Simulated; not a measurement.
# Lutetium, beta-Sn type under PBEsol: ground state and equation of state

Aim: take lutetium in the beta-Sn type structure, relax it, solve it on a dense k-mesh, then scale the cell to 7 volumes from 88 to 112 % of the relaxed one and try a fit of the equation of state. Spin polarisation is left out. The k-meshes are 11×11×7 for the relaxation; 20×20×10 for the dense run; 14×14×7 for the volumes.

Computed with an electronic-structure code (DFT PBEsol, plane waves (420 eV) with PAW, scalar-relativistic; the PAW data stem from PBE, with regenerated cores, unless a step says otherwise).

### 1 Starting point

It takes space group I4_1/amd (No. 141, tetragonal). The conventional cell has a = 6.099 Å, b = 6.099 Å, c = 3.330 Å, α = 90.00°, β = 90.00°, γ = 90.00°. Around Lu (site symmetry -4m2) lie 6 Lu at 3.16 to 3.33 Å.

Structure file:

```cif
data_structure
_symmetry_space_group_name_H-M 'P 1'
_symmetry_Int_Tables_number 1
_cell_length_a 4.6231
_cell_length_b 4.6231
_cell_length_c 4.6231
_cell_angle_alpha 97.454
_cell_angle_beta 97.454
_cell_angle_gamma 137.779
_cell_volume 61.94
loop_
_atom_site_label
_atom_site_type_symbol
_atom_site_fract_x
_atom_site_fract_y
_atom_site_fract_z
_atom_site_occupancy
Lu1 Lu 0.00000 0.00000 0.00000 1
Lu2 Lu 0.75000 0.25000 0.50000 1
```

### 2 Relaxation of the cell

File input.yaml:

```yaml
crystal:
  lattice:
    - [-3.0496157939, 3.0496157939, 1.6650902234]
    - [3.0496157939, -3.0496157939, 1.6650902234]
    - [3.0496157939, 3.0496157939, -1.6650902234]
  atoms:
    - { symbol: Lu, position: [0.0, 0.0, 0.0] }
    - { symbol: Lu, position: [0.75, 0.25, 0.5] }
hamiltonian:
  xc: pbesol
  pseudopotentials:
    kind: paw
    paw:
      Lu: "pseudopotentials/Lu.paw"
basis:
  ecutwfc: 420
  fft_grid_basis: typed
kpoints:
  mp_grid: { grid: [11, 11, 7], shift: [0, 0, 0] }
magnetization:
  spin_polarized: false
scf:
  occupations: { method: fermi_dirac, width: 0.1 }
relax:
  max_steps: 60
  f_tol: 0.01
  cell: {}
output:
  write_density: true
  write_potential: true
  elf: true
  volumetric_format: npy
```

Launch:

```sh
> dft run input.yaml --threads 2 --pin off --max-ram 5120MiB --backend cpu --events-out ev --progress --plain --runs-dir out
```

What it wrote:

```text
Warning: <dir> the record states the generating functional pbe (its physics header spells it `PBE`), which answers neither for hamiltonian.xc's functional nor for the pbesol family's — results may be inconsistent (PPs are generated against a specific XC)
Warning: crystal.symmetry: narrowed to the stabiliser of the k-point mesh — unitary ops 16 → 4; excluded 12 operations that carry a point of the 11×11×7 mesh (shift [0, 0, 0]) off the mesh (the run samples exactly the mesh kpoints.mp_grid names, as under crystal.symmetry.detect: false, and its converged state has the mesh's symmetry, not the crystal's; ε∞, the Born charges and the force constants of a linear response (`dielectric:` by the response, `phonons.method: dfpt`) are averaged over those of the crystal's operations that the state keeps within a tolerance, where `mesh_tensors`, `unaveraged_element` or `gamma_mean_max_change_ev_ang2` stands beside them; a row that `dielectric.field_direction` solves alone is averaged likewise, with nothing beside; a Γ-centred mesh of equal divisions is mapped onto itself by every operation and keeps the whole group, as does a half-shifted one under kpoints.further_shifts: images)
Warning: RAYON_NUM_THREADS=2 ignored (pool sized by the plan → 2); use --threads N
band count auto-derived: 31 (N_el = 50.0; filled up to band 25; 30 by the electrons, moments and atoms)
Engine: dft, x86_64-unknown-linux-gnu
Pseudopotentials: kind: paw
Pseudopotential: Lu, paw, valence charge 25, recommended cutoff 420 eV (normal), <dir>
Functional definition: PBEsol
  exchange = pbesol_x
  correlation = pbesol_c
Crystal: 2 atoms, lattice volume = 61.942 Å³
Basis set: ecut = 420 eV, 1229 PW (Γ), exchange–correlation on 64×64×64 points (8 copies of the dense FFT grid, shifted against one another)
Bands: 31, of which v1, the nominal top of the filled ones, is band 25 counted from 1 (24 counted from 0)
Symmetry: 4 space group operations
k-points: 234 of 847
Non-local potential: Lu, projectors of the file, l = 0: 3, l = 1: 2, l = 2: 2, l = 3: 3
PAW form: soft (Blöchl's): semilocal exchange-correlation on the pseudo side does not see the compensation charge
PAW frozen core: Lu, regenerated for the run's functional, and the local potential with it (the file was generated under x = pbe(κ = 0.804, μ = 0.2195149727645171), c = pbe(β = 0.06672455060314922))
PAW one-centre angular grid: Lu, 590 points (default); XC on 64 Gauss nodes
Initial density: superposition of atomic densities (neutral atoms: chi_scale 0, normalization atom), corrected by the library's trained network
Initial wavefunctions: pseudopotential atomic-orbital guess
Functional: x = pbesol(κ = 0.804, μ = 0.12345679012345678), c = pbesol(β = 0.046)
SCF iter   1: F=—  HF=-29221.944409 eV  |F-HF|=—  |Δ(HF+E_count)|=         —  Δρ=2.56e-3  dr2=1.87e-3  ethr=1.77e-3  ⟨swp⟩=5.3  Hψ=31002  notcnv=0
preconditioner: auto → Kerker (q_TF=auto, 2.633 Å⁻¹)  [metal: Δε(μ)=0.002 eV  Ē_g=12.606 eV  σ=0.100 eV  W_gap=0.01  n_scr=16 (ndim 8)  ℏωp=32.0 eV  f_vac=0.000  D(μ)=3.19/eV (n_scr^D=36)]
SCF iter   2: F=—  HF=-29221.938884 eV  |F-HF|=—  |Δ(HF+E_count)|=   5.52e-3  Δρ=1.72e-3  dr2=1.40e-3  ethr=3.74e-6  ⟨swp⟩=3.2  Hψ=21075  notcnv=0
SCF iter   3: F=—  HF=-29221.937222 eV  |F-HF|=—  |Δ(HF+E_count)|=   1.66e-3  Δρ=9.57e-4  dr2=4.07e-4  ethr=2.80e-6  ⟨swp⟩=2.9  Hψ=16474  notcnv=0
SCF iter   4: F=—  HF=-29221.937188 eV  |F-HF|=—  |Δ(HF+E_count)|=   3.40e-5  Δρ=3.50e-4  dr2=6.90e-5  ethr=8.13e-7  ⟨swp⟩=2.2  Hψ=13877  notcnv=0
SCF iter   5: F=—  HF=-29221.937179 eV  |F-HF|=—  |Δ(HF+E_count)|=   8.31e-6  Δρ=6.84e-5  dr2=4.37e-6  ethr=1.38e-7  ⟨swp⟩=2.2  Hψ=12561  notcnv=0
SCF iter   6: F=—  HF=-29221.937181 eV  |F-HF|=—  |Δ(HF+E_count)|=   1.38e-6  Δρ=2.53e-5  dr2=2.76e-7  ethr=8.75e-9  ⟨swp⟩=2.1  Hψ=13436  notcnv=0
SCF iter   7: F=—  HF=-29221.937179 eV  |F-HF|=—  |Δ(HF+E_count)|=   1.24e-6  Δρ=1.40e-5  dr2=3.20e-8  ethr=2.00e-10  ⟨swp⟩=13.8  Hψ=89318  notcnv=0
SCF iter   8: F=-29221.937179 eV  HF=-29221.937179 eV  |F-HF|=4.71e-8  |Δ(HF+E_count)|=   1.49e-7  Δρ=4.60e-6  dr2=3.32e-9  ethr=6.39e-11  ⟨swp⟩=12.4  Hψ=71810  notcnv=0
SCF 1 converged in 8 iterations: F = -29221.937179 eV  dr2 = 3.32e-9
relax step   1: F+E_penalty+E_count = -29221.93717924 eV  Δ(F+E_penalty+E_count) = +0.000e0 eV  max|allowed force component| = 1.738e-4 eV/Å  Δτ_max = 0.0000 Å  P = -2.907 GPa  Ω = 61.942 Å³  (8 SCF iters, dr2 threshold 1.00e-7 eV, accepted)
[... from here on, the SCF cycles and remarks between the steps are left out ...]
relax step   2: F+E_penalty+E_count = -29221.99003868 eV  Δ(F+E_penalty+E_count) = -5.286e-2 eV  max|allowed force component| = 2.402e-3 eV/Å  Δτ_max = 0.0001 Å  P = -0.051 GPa  Ω = 57.183 Å³  energy of the carried Pulay correction = +1.196e-3 eV  (7 SCF iters, dr2 threshold 2.00e-7 eV, accepted)
relax step   3: F+E_penalty+E_count = -29221.99012422 eV  Δ(F+E_penalty+E_count) = -8.554e-5 eV  max|allowed force component| = 5.469e-4 eV/Å  Δτ_max = 0.0007 Å  P = -0.004 GPa  Ω = 57.098 Å³  energy of the carried Pulay correction = +1.218e-3 eV  (6 SCF iters, dr2 threshold 3.40e-8 eV, accepted)
relax step   4: F+E_penalty+E_count = -29221.98914752 eV  Δ(F+E_penalty+E_count) = +9.767e-4 eV  max|allowed force component| = 5.657e-4 eV/Å  Δτ_max = 0.0000 Å  P = -0.020 GPa  Ω = 57.098 Å³  stress off target by 5.22e-2 GPa  SCF on the basis re-selected at this cell (its energy is not comparable with the rows above)  (7 SCF iters)
relax step   5: F+E_penalty+E_count = -29221.98920222 eV  Δ(F+E_penalty+E_count) = -5.469e-5 eV  max|allowed force component| = 3.802e-3 eV/Å  Δτ_max = 0.0002 Å  P = +0.014 GPa  Ω = 57.040 Å³  energy of the carried Pulay correction = +1.513e-5 eV  (5 SCF iters, dr2 threshold 6.81e-9 eV, accepted)
relax step   6: F+E_penalty+E_count = -29222.00230568 eV  Δ(F+E_penalty+E_count) = -1.310e-2 eV  max|allowed force component| = 1.228e-1 eV/Å  Δτ_max = 0.0167 Å  P = +1.247 GPa  Ω = 55.055 Å³  energy of the carried Pulay correction = +5.291e-4 eV  (8 SCF iters, dr2 threshold 2.50e-8 eV, accepted)
relax step   7: F+E_penalty+E_count = -29222.10586563 eV  Δ(F+E_penalty+E_count) = -1.036e-1 eV  max|allowed force component| = 2.171e-2 eV/Å  Δτ_max = 0.0500 Å  P = +1.621 GPa  Ω = 54.380 Å³  energy of the carried Pulay correction = +7.008e-4 eV  (7 SCF iters, dr2 threshold 2.00e-7 eV, accepted)
relax step   8: F+E_penalty+E_count = -29222.26837703 eV  Δ(F+E_penalty+E_count) = -1.625e-1 eV  max|allowed force component| = 9.724e-3 eV/Å  Δτ_max = 0.0320 Å  P = +1.716 GPa  Ω = 54.078 Å³  energy of the carried Pulay correction = +7.776e-4 eV  (7 SCF iters, dr2 threshold 2.00e-7 eV, accepted)
relax step   9: F+E_penalty+E_count = -29222.46850839 eV  Δ(F+E_penalty+E_count) = -2.001e-1 eV  max|allowed force component| = 6.443e-4 eV/Å  Δτ_max = 0.0278 Å  P = +2.003 GPa  Ω = 53.477 Å³  energy of the carried Pulay correction = +9.293e-4 eV  (7 SCF iters, dr2 threshold 2.00e-7 eV, accepted)
relax step  10: F+E_penalty+E_count = -29222.67103980 eV  Δ(F+E_penalty+E_count) = -2.025e-1 eV  max|allowed force component| = 6.067e-2 eV/Å  Δτ_max = 0.0352 Å  P = +2.501 GPa  Ω = 52.551 Å³  energy of the carried Pulay correction = +1.161e-3 eV  (8 SCF iters, dr2 threshold 2.00e-7 eV, accepted)
relax step  11: F+E_penalty+E_count = -29222.81449730 eV  Δ(F+E_penalty+E_count) = -1.435e-1 eV  max|allowed force component| = 1.296e-1 eV/Å  Δτ_max = 0.0286 Å  P = +1.576 GPa  Ω = 52.833 Å³  energy of the carried Pulay correction = +1.091e-3 eV  (7 SCF iters, dr2 threshold 2.00e-7 eV, accepted)
relax step  12: F+E_penalty+E_count = -29222.87954922 eV  Δ(F+E_penalty+E_count) = -6.505e-2 eV  max|allowed force component| = 5.172e-2 eV/Å  Δτ_max = 0.1088 Å  P = +1.861 GPa  Ω = 51.707 Å³  energy of the carried Pulay correction = +1.369e-3 eV  (7 SCF iters, dr2 threshold 2.00e-7 eV, accepted)
relax step  13: F+E_penalty+E_count = -29222.85086757 eV  Δ(F+E_penalty+E_count) = +2.868e-2 eV  max|allowed force component| = 3.801e-2 eV/Å  Δτ_max = 0.0116 Å  P = -3.389 GPa  Ω = 56.152 Å³  energy of the carried Pulay correction = +2.488e-4 eV  (7 SCF iters, dr2 threshold 2.00e-7 eV, rejected (line search))
relax step  14: F+E_penalty+E_count = -29222.86857144 eV  Δ(F+E_penalty+E_count) = +1.098e-2 eV  max|allowed force component| = 1.212e-1 eV/Å  Δτ_max = 0.0694 Å  P = +0.906 GPa  Ω = 52.642 Å³  energy of the carried Pulay correction = +1.143e-3 eV  (11 SCF iters, rejected (line search))
relax step  15: F+E_penalty+E_count = -29222.88926384 eV  Δ(F+E_penalty+E_count) = -9.715e-3 eV  max|allowed force component| = 7.512e-3 eV/Å  Δτ_max = 0.0211 Å  P = +0.221 GPa  Ω = 52.955 Å³  energy of the carried Pulay correction = +1.061e-3 eV  (11 SCF iters, accepted)
relax step  16: F+E_penalty+E_count = -29222.88958872 eV  Δ(F+E_penalty+E_count) = -3.249e-4 eV  max|allowed force component| = 8.077e-4 eV/Å  Δτ_max = 0.0001 Å  P = +0.035 GPa  Ω = 53.182 Å³  energy of the carried Pulay correction = +1.005e-3 eV  (5 SCF iters, dr2 threshold 2.00e-7 eV, accepted)
relax step  17: F+E_penalty+E_count = -29222.88959190 eV  Δ(F+E_penalty+E_count) = -3.180e-6 eV  max|allowed force component| = 1.625e-4 eV/Å  Δτ_max = 0.0000 Å  P = -0.001 GPa  Ω = 53.200 Å³  energy of the carried Pulay correction = +1.001e-3 eV  (3 SCF iters, dr2 threshold 2.36e-8 eV, accepted)
relax step  18: F+E_penalty+E_count = -29222.96956642 eV  Δ(F+E_penalty+E_count) = -7.997e-2 eV  max|allowed force component| = 1.098e-3 eV/Å  Δτ_max = 0.0000 Å  P = +1.895 GPa  Ω = 53.200 Å³  stress off target by 5.35e0 GPa  SCF on the basis re-selected at this cell (its energy is not comparable with the rows above)  (9 SCF iters)
relax step  19: F+E_penalty+E_count = -29223.00535688 eV  Δ(F+E_penalty+E_count) = -3.579e-2 eV  max|allowed force component| = 1.452e-3 eV/Å  Δτ_max = 0.0239 Å  P = +1.058 GPa  Ω = 53.984 Å³  energy of the carried Pulay correction = -2.378e-4 eV  (6 SCF iters, dr2 threshold 2.00e-7 eV, accepted)
relax step  20: F+E_penalty+E_count = -29223.01955415 eV  Δ(F+E_penalty+E_count) = -1.420e-2 eV  max|allowed force component| = 6.841e-4 eV/Å  Δτ_max = 0.0135 Å  P = +0.088 GPa  Ω = 54.994 Å³  energy of the carried Pulay correction = -5.354e-4 eV  (6 SCF iters, dr2 threshold 2.00e-7 eV, accepted)
relax step  21: F+E_penalty+E_count = -29223.01963910 eV  Δ(F+E_penalty+E_count) = -8.495e-5 eV  max|allowed force component| = 8.616e-5 eV/Å  Δτ_max = 0.0007 Å  P = +0.003 GPa  Ω = 55.090 Å³  energy of the carried Pulay correction = -5.634e-4 eV  (4 SCF iters, dr2 threshold 1.48e-7 eV, accepted)
relax step  22: F+E_penalty+E_count = -29223.02037576 eV  Δ(F+E_penalty+E_count) = -7.367e-4 eV  max|allowed force component| = 7.020e-5 eV/Å  Δτ_max = 0.0000 Å  P = +0.009 GPa  Ω = 55.090 Å³  stress off target by 3.16e-2 GPa  SCF on the basis re-selected at this cell (its energy is not comparable with the rows above)  (8 SCF iters)
basis re-selected at this cell: Δ(F+E_penalty+E_count) = -7.367e-4 eV, ΔP = +0.006 GPa vs the last step (what re-selecting the basis moved, of the pressure what is left beyond the Pulay correction that the steps carried, after the strain that the cell walked since its last selection, with what the two solves' SCF thresholds leave and, on support functions, any second-order correction that the steps lacked; it is no measure of the basis error at this ecutwfc). This SCF's stress stands 3.16e-2 GPa from its target on what of the cell is left free (relax.cell.stress_tol is 5.00e-2 GPa) and its largest allowed force component is 7.02e-5 eV/Å (relax.f_tol is 1.00e-2 eV/Å): within both
SCF converged after 8 iterations
Free energy (F): -29223.020376 eV
Harris-Foulkes:  -29223.020376 eV  (|F-HF|=1.09e-11)
Internal energy: -29222.919081 eV  (E = F + TS)
E sigma→0 (E₀):  -29222.969728 eV
Entropy (-TS):   -0.101295 eV (-50.648 meV/atom)
Fermi energy:    14.445313 eV
--- Per-component energies (eV) ---
  E_band       = 34.907634
  E_kinetic    = 838.946473
  E_local      = -13210.592976  (includes V_loc(G=0)·N_el)
  E_nonlocal   = 1164.986047
  E_hartree    = 5529.833847
  E_xc         = -432.696858
  E_vxc        = -514.648663  (∫ρ·V_xc dr)
  E_paw        = -14511.667930  (= ΣΔE_a)
  E_vpaw       = 696.548932  (= ΣTr[D̂ρ^β])
  E_aug_tail   = 0.000065  (compensation charges beyond the density's cutoff)
  E_ewald      = -8604.112085
  E_core_change = 2.384335  (= ΣΔE_core)
  E_smearing   = -0.101295  (= −TS)
  E_closure    = -0.000000  (closes the sum)
  Σ components = -29223.020376   (vs F -29223.020376, Δ=0.00e0)
--- Forces (eV/Å), atoms counted from 1 ---
  atom   1  Lu     0.00007020    -0.00007020     0.00000000
  atom   2  Lu    -0.00007020     0.00007020     0.00000000
  max |Σ_I F_I| component: 0.00e0 eV/Å
--- Stress (GPa, compression-positive) ---
        0.012997       0.016779      -0.005197
        0.016779       0.012997      -0.005197
       -0.005197      -0.005197       0.001191
  P = ⅓ Tr σ = 0.0091 GPa (0.091 kbar)
--- Band table (eV; the first three rows and the last of 234) ---
  k-point 0: bands = ["-41.5499", "-41.5029", "-12.5939", "-12.0698", "-12.0696", "-11.9665", "-11.9665", "-11.9284", "8.2756", "9.6172", "9.6288", "9.6390", "9.6646", "9.6646", "9.6713", "9.6714", "9.6845", "9.6846", "9.6936", "9.7221", "9.7221", "9.7453", "9.7503", "11.9546", "15.3339", "16.6638", "16.6652", "17.1404", "17.4577", "17.4578", "17.9856"]
[... 3 lines left out ...]
--- Relaxed structure (19 steps of the walk, 17 accepted, 3 SCFs on fresh bases) ---
  F+E_penalty+E_count = -29223.02037576 eV   max|allowed force component| = 7.020e-5 eV/Å   (the final SCF, on the basis selected at the relaxed cell)
  cell:  # Å, volume = 55.0896 Å³
    - [-2.318368325620589, 1.898648046558011, 1.6957167553880077]
    - [1.898648046558011, -2.318368325620589, 1.6957167553880077]
    - [4.1569509236126905, 4.1569509236126905, -2.464435215241619]
  atoms:
    - { symbol: Lu, position: [-0.04162782406111776, 0.04162782406111776, 2.229388155440587e-19] }
    - { symbol: Lu, position: [0.7916278240611179, 0.20837217593888224, 0.5000000000000001] }
```

Run time: 6.2 min. Hardware: 2 threads of AMD EPYC 7R43 (Zen 3), shared host; peak memory 0.68 GiB.

The walk, from the log:

```tsv
step	energy change (meV/atom)	largest force (eV/Å)	pressure (GPa)	volume (Å³/atom)	accepted
1	0.00	0.0002	-2.91	30.971	yes
2	-26.43	0.0024	-0.05	28.592	yes
3	-26.47	0.0005	0.00	28.549	yes
4	-25.98	0.0006	-0.02	28.549	yes
5	-26.01	0.0038	0.01	28.520	yes
6	-32.56	0.1228	1.25	27.527	yes
7	-84.34	0.0217	1.62	27.190	yes
8	-165.60	0.0097	1.72	27.039	yes
9	-265.66	0.0006	2.00	26.739	yes
10	-366.93	0.0607	2.50	26.275	yes
11	-438.66	0.1296	1.58	26.417	yes
12	-471.18	0.0517	1.86	25.853	yes
13	-456.84	0.0380	-3.39	28.076	no
14	-465.70	0.1212	0.91	26.321	no
15	-476.04	0.0075	0.22	26.478	yes
16	-476.20	0.0008	0.04	26.591	yes
17	-476.21	0.0002	0.00	26.600	yes
18	-516.19	0.0011	1.90	26.600	yes
19	-534.09	0.0015	1.06	26.992	yes
20	-541.19	0.0007	0.09	27.497	yes
21	-541.23	0.0001	0.00	27.545	yes
22	-541.60	0.0001	0.01	27.545	yes
```

Steps that repeat a cell are solved on a basis chosen anew, so their changes of energy are no gain of the relaxation.

The cell of the run, before and after:

|  | before | after | change |
| --- | --- | --- | --- |
| a (Å) | 4.623 | 3.443 | -25.5 % |
| b (Å) | 4.623 | 3.443 | -25.5 % |
| c (Å) | 4.623 | 6.374 | +37.9 % |
| α (°) | 97.45 | 105.66 | +8.4 % |
| β (°) | 97.45 | 105.66 | +8.4 % |
| γ (°) | 137.78 | 120.00 | -12.9 % |
| volume (Å³/atom) | 30.971 | 27.545 | -11.1 % |
| shortest distance (Å) | 3.161 | 3.339 | +5.6 % |
| space group (spins left aside) | I4_1/amd | P6_3/mmc | changed |

### 3 Dense single point

File input.yaml:

```yaml
crystal:
  lattice:
    - [-2.3183683256, 1.8986480466, 1.6957167554]
    - [1.8986480466, -2.3183683256, 1.6957167554]
    - [4.1569509236, 4.1569509236, -2.4644352152]
  atoms:
    - { symbol: Lu, position: [0.9583721759, 0.0416278241, 0.0] }
    - { symbol: Lu, position: [0.7916278241, 0.2083721759, 0.5] }
hamiltonian:
  xc: pbesol
  pseudopotentials:
    kind: paw
    paw:
      Lu: "pseudopotentials/Lu.paw"
basis:
  ecutwfc: 420
  fft_grid_basis: typed
kpoints:
  mp_grid: { grid: [20, 20, 10], shift: [0, 0, 0] }
magnetization:
  spin_polarized: false
scf:
  occupations: { method: fermi_dirac, width: 0.1 }
output:
  write_density: true
  write_potential: true
  elf: true
  volumetric_format: npy
```

Launch:

```sh
> dft run input.yaml --threads 2 --pin off --max-ram 5120MiB --backend cpu --events-out ev --progress --plain --runs-dir out
```

What it wrote (excerpt; [...] marks lines left out):

```text
Warning: <dir> the record states the generating functional pbe (its physics header spells it `PBE`), which answers neither for hamiltonian.xc's functional nor for the pbesol family's — results may be inconsistent (PPs are generated against a specific XC)
Warning: RAYON_NUM_THREADS=2 ignored (pool sized by the plan → 2); use --threads N
band count auto-derived: 31 (N_el = 50.0; filled up to band 25; 30 by the electrons, moments and atoms)
[...]
[... 3 set-up lines as earlier in the session ...]
[...]
Crystal: 2 atoms, lattice volume = 55.090 Å³
Basis set: ecut = 420 eV, 1085 PW (Γ)
Bands: 31, of which v1, the nominal top of the filled ones, is band 25 counted from 1 (24 counted from 0)
[... 1 set-up line as earlier in the session ...]
Space group: C2/c (ITA 15), of the structure as read, at distance tolerance 3.8e-5 Å
k-points: 1062 of 4000
[...]
SCF iter   1: F=—  HF=-29223.028434 eV  |F-HF|=—  |Δ(HF+E_count)|=         —  Δρ=2.52e-3  dr2=2.96e-3  ethr=1.77e-3  ⟨swp⟩=5.2  Hψ=142054  notcnv=0
[...]
SCF iter   8: F=-29223.020110 eV  HF=-29223.020110 eV  |F-HF|=4.47e-8  |Δ(HF+E_count)|=   3.17e-8  Δρ=2.67e-6  dr2=2.47e-9  ethr=2.61e-11  ⟨swp⟩=4.1  Hψ=112401  notcnv=0
[...]
SCF converged after 8 iterations
Free energy (F): -29223.020110 eV
[...]
E sigma→0 (E₀):  -29222.969271 eV
Entropy (-TS):   -0.101677 eV (-50.839 meV/atom)
Fermi energy:    14.446940 eV
[...]
--- Band table (eV; the first three rows and the last of 1062) ---
[...]
```

Run time: 63 s. Hardware: 2 threads of AMD EPYC 7R43 (Zen 3), shared host; peak memory 1.4 GiB.

Density in a lattice plane of the grid's cell (edges 3.44 and 6.37 Å, at 0.042 of the third edge), which holds Lu.

Ten even steps from '0' (0.10 e/Å³) to '9' (40.45 e/Å³):
```
410000000035
000000000011
000000000000
000000000000
000000000000
000000000000
000000000000
000000000000
000000000000
000000012210
000000013210
000000011100
000000000000
000000000000
000000000000
000000000000
000000000000
110000000000
630000000014
940000000039
```
Columns run along the first of these edges and rows up along the second, over one cell in 12 and 20 even steps from the bottom left corner. Atoms in the plane (fractional): Lu at (0.96, 0.00).

ELF in the same plane.

Ten even steps from ' ' (0.10) to '@' (0.87):
```
@@@@++..  ....  --%%@@@@
%%++..  ..::..  ::**%%@@
::    ::====::    ::====
  ..::++****==::        
::==**######**==::......
::==**####**++--........
  ::++****==::          
    --==--..    ::----..
    ..::..  ..++##%%##==
    ....  ..++@@@@@@@@++
    ::..  ::##@@@@@@%%==
  ..--..  ::##@@@@%%**::
..--==..  ..==****==..  
--====::      ....    ..
............      ......
        ..::----::..    
====::    ::++==::    ::
@@%%**::  ::==::  ..++%%
@@@@%%--  ..::    ++@@@@
@@@@%%::  ....  ::%%@@@@
```
Columns run along the first of these edges and rows up along the second, over one cell in 12 and 20 even steps from the bottom left corner. Atoms in the plane (fractional): Lu at (0.96, 0.00).

Both are smooth fields of the valence electrons: close to the nuclei they are not physical.

The highest ELF values outside the cores: 0.73 between the atoms, 2.3 Å from Lu.

(Continued in part 2 of 2.)
